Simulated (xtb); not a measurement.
# C2H3ClFI (SMILES CC(F)(Cl)I): GFN2-xTB

Aim: the vertical singlet–triplet gap of C2H3ClFI at GFN2-xTB, from 2 runs. 

The results are computed with xtb 6.7.1.

16 further runs of the same task are left out: 16 set aside as unsound or not needed.

### Step 1. The system as given

C2H3ClFI has 8 atoms, charge 0, and is taken as a singlet. As SMILES, `CC(F)(Cl)I`. The shape is that of a PBE0-D4/def2-TZVP optimisation.

Bond lengths: C1–C2 1.501 Å, C2–F3 1.349 Å, C2–Cl4 1.769 Å, C2–I5 2.171 Å, C1–H6 1.090 Å, C1–H7 1.088 Å, C1–H8 1.093 Å. Some angles: C1–C2–F3 110.1°, C1–C2–Cl4 111.2°, C1–C2–I5 110.7°, F3–C2–Cl4 107.9°, F3–C2–I5 107.2°, Cl4–C2–I5 109.6°, C2–C1–H6 109.3°, C2–C1–H7 110.4°, C2–C1–H8 108.6°, H6–C1–H7 109.5°.

### Step 2. Energy and forces at GFN2-xTB

File coord:

```
$coord angs
    -0.2774000    -0.3978000     0.6927000  C
     0.3435000     0.2218000    -0.5259000  C
     1.6706000     0.3786000    -0.3413000  F
     0.1094000    -0.7985000    -1.9522000  Cl
    -0.4916000     2.1917000    -0.8953000  I
    -0.0970000     0.2437000     1.5557000  H
    -1.3489000    -0.5226000     0.5507000  H
     0.1836000    -1.3741000     0.8597000  H
$end
```

Command:

```bash
xtb coord -u 0 --gfn 2 --grad | tee xtb.out
```

The log of the run:

```text
* xtb version 6.7.1
[...]
          :  # basis functions                  35          :
[...]
          :  # electrons                        32          :
[...]
          :  Hamiltonian                  GFN2-xTB          :
[...]
          :  net charge                          0          :
          :  unpaired electrons                  0          :
[...]
   *** convergence criteria satisfied after 14 iterations ***
[...]
         ::                     SUMMARY                     ::
         :::::::::::::::::::::::::::::::::::::::::::::::::::::
         :: total energy             -18.898937141179 Eh    ::
         :: gradient norm              0.008882505422 Eh/a0 ::
         :: HOMO-LUMO gap              4.164395191064 eV    ::
         ::.................................................::
         :: SCC energy               -18.985367263815 Eh    ::
         :: -> isotropic ES            0.019825875616 Eh    ::
         :: -> anisotropic ES         -0.000181645340 Eh    ::
         :: -> anisotropic XC         -0.003042832284 Eh    ::
         :: -> dispersion             -0.005944527484 Eh    ::
         :: repulsion energy           0.086430122636 Eh    ::
         :: add. restraining           0.000000000000 Eh    ::
         :: total charge               0.000000000000 e     ::
         :::::::::::::::::::::::::::::::::::::::::::::::::::::
[...]
        16        2.0000           -0.4328945             -11.7797 (HOMO)
        17                         -0.2798558              -7.6153 (LUMO)
[...]
     #   Z          covCN         q      C6AA      α(0)
     1   6 C        3.920    -0.121    22.743     6.778
     2   6 C        3.602     0.283    16.778     5.923
     3   9 F        0.935    -0.192    11.149     3.945
     4  17 Cl       1.236    -0.141   103.594    15.572
     5  53 I        1.477    -0.077   377.597    33.544
     6   1 H        0.924     0.084     1.935     2.175
     7   1 H        0.925     0.081     1.964     2.191
     8   1 H        0.924     0.082     1.954     2.186
[...]
molecular dipole:
                 x           y           z       tot (Debye)
 q only:       -0.513      -0.288       0.802
   full:       -0.153      -1.115       0.623       3.271
molecular quadrupole (traceless):
[...]
          | TOTAL ENERGY              -18.898937141179 Eh   |
          | GRADIENT NORM               0.008882505422 Eh/α |
          | HOMO-LUMO GAP               4.164395191064 eV   |
           -------------------------------------------------
[...]
```

Standard error:

```text
normal termination of xtb
```

It took 0.03 s on 1 thread of Intel Xeon 6975P-C (Granite Rapids), shared host.

### Step 3. The triplet, same level

File in.coord:

```
$coord angs
    -0.2774000    -0.3978000     0.6927000  C
     0.3435000     0.2218000    -0.5259000  C
     1.6706000     0.3786000    -0.3413000  F
     0.1094000    -0.7985000    -1.9522000  Cl
    -0.4916000     2.1917000    -0.8953000  I
    -0.0970000     0.2437000     1.5557000  H
    -1.3489000    -0.5226000     0.5507000  H
     0.1836000    -1.3741000     0.8597000  H
$end
```

Command:

```bash
xtb --gfn 2 --json --grad --uhf 2 -- in.coord | tee run.log
```

The log of the run:

```text
* xtb version 6.7.1
[...]
          :  # basis functions                  35          :
[...]
          :  # electrons                        32          :
[...]
          :  Hamiltonian                  GFN2-xTB          :
[...]
          :  net charge                          0          :
          :  unpaired electrons                  2          :
[...]
   *** convergence criteria satisfied after 22 iterations ***
[...]
         ::                     SUMMARY                     ::
         :::::::::::::::::::::::::::::::::::::::::::::::::::::
         :: total energy             -18.736645034666 Eh    ::
         :: gradient norm              0.129410909792 Eh/a0 ::
         :: HOMO-LUMO gap              2.804268103552 eV    ::
         ::.................................................::
         :: SCC energy               -18.823075157302 Eh    ::
         :: -> isotropic ES            0.014223942462 Eh    ::
         :: -> anisotropic ES         -0.001447827665 Eh    ::
         :: -> anisotropic XC         -0.012653179451 Eh    ::
         :: -> dispersion             -0.006068058987 Eh    ::
         :: repulsion energy           0.086430122636 Eh    ::
         :: add. restraining           0.000000000000 Eh    ::
         :: total charge              -0.000000000000 e     ::
         :::::::::::::::::::::::::::::::::::::::::::::::::::::
[...]
        17        1.0000           -0.2733370              -7.4379 (HOMO)
        18                         -0.1702820              -4.6336 (LUMO)
[...]
     #   Z          covCN         q      C6AA      α(0)
     1   6 C        3.920    -0.107    22.471     6.737
     2   6 C        3.602     0.178    18.257     6.178
     3   9 F        0.935    -0.223    11.463     4.000
     4  17 Cl       1.236    -0.082   101.727    15.431
     5  53 I        1.477     0.052   368.121    33.121
     6   1 H        0.924     0.066     2.134     2.285
     7   1 H        0.925     0.057     2.233     2.337
     8   1 H        0.924     0.058     2.222     2.331
[...]
molecular dipole:
                 x           y           z       tot (Debye)
 q only:       -0.734       0.159       0.386
   full:       -0.165      -1.282       0.467       3.492
molecular quadrupole (traceless):
[...]
          | TOTAL ENERGY              -18.736645034666 Eh   |
          | GRADIENT NORM               0.129410909792 Eh/α |
          | HOMO-LUMO GAP               2.804268103552 eV   |
           -------------------------------------------------
[...]
```

Standard error:

```text
normal termination of xtb
```

Run time: 0.03 s. Hardware: 1 thread of Intel Xeon 6975P-C (Granite Rapids), shared host.

### Step 4. Results

At GFN2-xTB:

```
                                        quantity          value
                           singlet: total energy   -18.89894 Eh
                          singlet: dipole moment         3.27 D
                            singlet: HOMO energy      -11.78 eV
                            singlet: LUMO energy       -7.62 eV
                          singlet: HOMO–LUMO gap        4.16 eV
                      singlet: dispersion energy  -15.61 kJ/mol
               singlet: largest force on an atom     0.262 eV/Å
         singlet: mean polarisability (D4 model)     72.3 bohr³
                           triplet: total energy   -18.73665 Eh
                          triplet: dipole moment         3.49 D
            triplet: HOMO energy (partly filled)       -7.44 eV
                            triplet: LUMO energy       -4.63 eV
                      triplet: dispersion energy  -15.93 kJ/mol
               triplet: largest force on an atom     5.163 eV/Å
         triplet: mean polarisability (D4 model)     72.4 bohr³
vertical energy of the triplet above the singlet       4.416 eV
```

In words: The method runs without spin polarisation, so open shells lack the exchange term that lowers high spin: such gaps come out too high and can have the wrong sign. The largest force (singlet) is 0.26 eV/Å: the shape isn't a stationary point for this species at this level. At this shape the triplet lies 4.42 eV (102 kcal/mol) above the singlet. Mulliken charges (singlet) run from -0.19 on F3 to +0.28 on C2. Mulliken charges (triplet) run from -0.22 on F3 to +0.18 on C2.
